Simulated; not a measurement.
# BGePH+ (triplet): inputs that go wrong

3 inputs are run for BGePH+ (triplet) as typed; the log has to tell whether the result can be used and what must change.

The runs use an electronic-structure code, Gaussian basis; the settings change from run to run.

18 further runs of the same task are left out: 13 that didn't finish, 5 set aside as unsound or not needed.

## (1) The system

The geometry is a PBE0/def2-TZVP stationary point (not a proven minimum) of the parent state, kept for this charge and spin. No spin-orbit coupling is included. The filled d shell of Ge may be among the frozen orbitals whatever the setting's name suggests; the logs give the count.

4 atoms, charge 1, spin multiplicity 3.

Atoms are counted from 1 here; the program's logs count them from 0.

Bond lengths: B1–Ge2 2.043 Å, B1–P3 1.739 Å, Ge2–P3 2.391 Å, Ge2–H4 1.566 Å. Angles: Ge2–B1–P3 78.0°, B1–Ge2–P3 45.3°, B1–Ge2–H4 131.9°, P3–Ge2–H4 86.6°, B1–P3–Ge2 56.7°.

Coordinates:

```
B     0.0000   -1.2470   -0.8059
Ge    0.0000    0.0332    0.7858
P     0.0000    0.3055   -1.5900
H     0.0000    1.5966    0.8713
```

## (2) Attempt 1

in.yaml reads:

```yaml
crystal:
  periodic: [false, false, false]
  atoms:
    - {symbol: B, position_ang: [0.000000, -1.246974, -0.805916]}
    - {symbol: Ge, position_ang: [0.000000, 0.033178, 0.785825]}
    - {symbol: P, position_ang: [0.000000, 0.305475, -1.589983]}
    - {symbol: H, position_ang: [0.000000, 1.596606, 0.871290]}
basis:
  gaussian: {orbitals: STO-3G}
total_charge: 1
magnetization: {spin_polarized: false, initial_magnetization: 2}
correlation: {method: fic_mrcisd_q, electrons: outside_noble_gas, active_space: {window: {electrons: 4, orbitals: 4}, places: [1, 2]}}
accuracy: high
```

Launch:

```console
dft run in.yaml --threads 1 --pin off --events-out ev --progress --plain --max-ram 2393MiB
```

The log of the run:

```text
Error: invalid value for `correlation.active_space`: name one of window, places and ras
```

It took 0.03 s on 1 thread of Intel Xeon at 2.50GHz, shared host.

What is wrong: The run was refused. The active space is defined twice. To mend it, keep one definition.

## (3) Attempt 2

in.yaml reads:

```yaml
crystal:
  periodic: [false, false, false]
  atoms:
    - {symbol: B, position_ang: [0.000000, -1.246974, -0.805916]}
    - {symbol: Ge, position_ang: [0.000000, 0.033178, 0.785825]}
    - {symbol: P, position_ang: [0.000000, 0.305475, -1.589983]}
    - {symbol: H, position_ang: [0.000000, 1.596606, 0.871290]}
basis:
  gaussian: {orbitals: STO-3G}
total_charge: 1
magnetization: {spin_polarized: false, initial_magnetization: 2}
correlation: {method: sc_nevpt2, electrons: valence}
scf: {lower_state_search: light}
```

Same command.

The log of the run:

```text
Error: this correlation method needs an active space: name one as the reference
```

Wall time 0.03 s (1 thread of Intel Xeon at 2.50GHz, shared host).

What is wrong: The run was refused. This method needs an active space and has none. Fix: add an active_space block.

## (4) Attempt 3

in.yaml reads:

```yaml
crystal:
  periodic: [false, false, false]
  atoms:
    - {symbol: B, position_ang: [0.000000, -1.246974, -0.805916]}
    - {symbol: Ge, position_ang: [0.000000, 0.033178, 0.785825]}
    - {symbol: P, position_ang: [0.000000, 0.305475, -1.589983]}
    - {symbol: H, position_ang: [0.000000, 1.596606, 0.871290]}
basis:
  gaussian: {orbitals: STO-3G}
total_charge: 1
magnetization: {spin_polarized: true, initial_magnetization: 2}
correlation: {method: ccsd, electrons: all}
scf: {max_iter: 3}
```

Launched as before.

The log of the run:

```text
Error: invalid value for `basis.gaussian`: such a run doesn't read scf.max_iter; remove what it names
```

It took 0.04 s on 1 thread of Intel Xeon at 2.50GHz, shared host.

**Diagnosis.** The run was refused. The input holds a key that the program doesn't read here. To mend it, remove it or spell it as the reference does.

## (5) Summary

```
attempt                 level    ended                                                     cause    time
      1  MRCISD+Q(4,4)/STO-3G  refused                         the active space is defined twice  0.03 s
      2    'sc_nevpt2'/STO-3G  refused            this method needs an active space and has none  0.03 s
      3    CCSD on UHF/STO-3G  refused  the input holds a key that the program doesn't read here  0.04 s
```

3 refused.
